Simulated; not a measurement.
# ZnAg: the cost of one run

Method: DFT PBE, scalar-relativistic, plane waves, PAW.

## (1) The structure to begin with

The cell holds 20 atoms (Ag10Zn10): a = 6.991 Å, b = 6.991 Å, c = 6.991 Å, α = 80.92°, β = 80.92°, γ = 80.92°.

The sites of an ideal bcc lattice, at a guessed lattice constant, take 10 Ag, 10 Zn (sublattices apart by semicolons), with a shake of 0.02 Å. Warren-Cowley parameters of the first shell (negative: unlike neighbours preferred): Ag-Zn +0.10. In a cell this small the draw can fall short of the order aimed at.

The coordinates stand in the first input below.

## (2) Relaxing on a coarse mesh

Cell and atoms move without symmetry, on a coarse mesh with loose thresholds.

The input, input.yaml:

```yaml
crystal:
  lattice:
    - [-4.81130148, 4.81130148, -1.60376716]
    - [-4.81130148, -1.60376716, 4.81130148]
    - [1.60376716, 4.81130148, 4.81130148]
  atoms:
    - { symbol: Zn, position: [0.5016342818, 0.495383933, 0.0009797662] }
    - { symbol: Zn, position: [0.6048226668, 0.1008867268, 0.0972752472] }
    - { symbol: Zn, position: [0.7019355087, 0.7007243953, 0.1985249073] }
    - { symbol: Zn, position: [0.800237424, 0.2991185368, 0.3045646528] }
    - { symbol: Zn, position: [0.3009148091, 0.8007413143, 0.2941004873] }
    - { symbol: Zn, position: [0.4953044475, 0.001693602, 0.4956470479] }
    - { symbol: Zn, position: [0.6991122072, 0.2015748518, 0.7028809521] }
    - { symbol: Zn, position: [0.8006657879, 0.8008610323, 0.8033278189] }
    - { symbol: Zn, position: [0.8995623064, 0.3991182221, 0.9045387572] }
    - { symbol: Zn, position: [0.404923923, 0.8946874651, 0.9020439744] }
    - { symbol: Ag, position: [0.9963034541, 0.9996181772, 0.9941465049] }
    - { symbol: Ag, position: [0.1008125264, 0.5998337943, 0.1029028624] }
    - { symbol: Ag, position: [0.1981691626, 0.2002817874, 0.1984325239] }
    - { symbol: Ag, position: [0.4021755107, 0.4026897412, 0.3958589183] }
    - { symbol: Ag, position: [0.0051575467, 0.5016211576, 0.5027993236] }
    - { symbol: Ag, position: [0.1002217635, 0.1020299206, 0.5959345825] }
    - { symbol: Ag, position: [0.9014443201, 0.8999134152, 0.4023572339] }
    - { symbol: Ag, position: [0.5980311301, 0.5962901011, 0.6014889236] }
    - { symbol: Ag, position: [0.2024959607, 0.7037971248, 0.6989304941] }
    - { symbol: Ag, position: [0.2971785117, 0.2972572161, 0.7946660321] }
  symmetry: { detect: false }
basis:
  ecutwfc: 420
kpoints:
  mp_grid: { grid: [2, 2, 2], shift: [0.5, 0.5, 0.5] }
hamiltonian:
  xc: pbe
scf:
  occupations: { method: gaussian, width: 0.1 }
  lower_state_search: "off"
output:
  forces: true
  stress: true
  eigenvalues: true
relax:
  adjacent_minimum: "off"
  f_tol: 0.04
  max_steps: 50
  cell: { stress_tol: 0.3 }
```

Command:

```bash
$ dft run input.yaml --threads 4 --pin off --max-ram 9216MiB --backend cpu --events-out ev --progress --plain --runs-dir out
```

What time and memory should one allow on 4 threads of Arm Neoverse V2, shared host?

About 2 min, with a peak of 1.4 GiB.
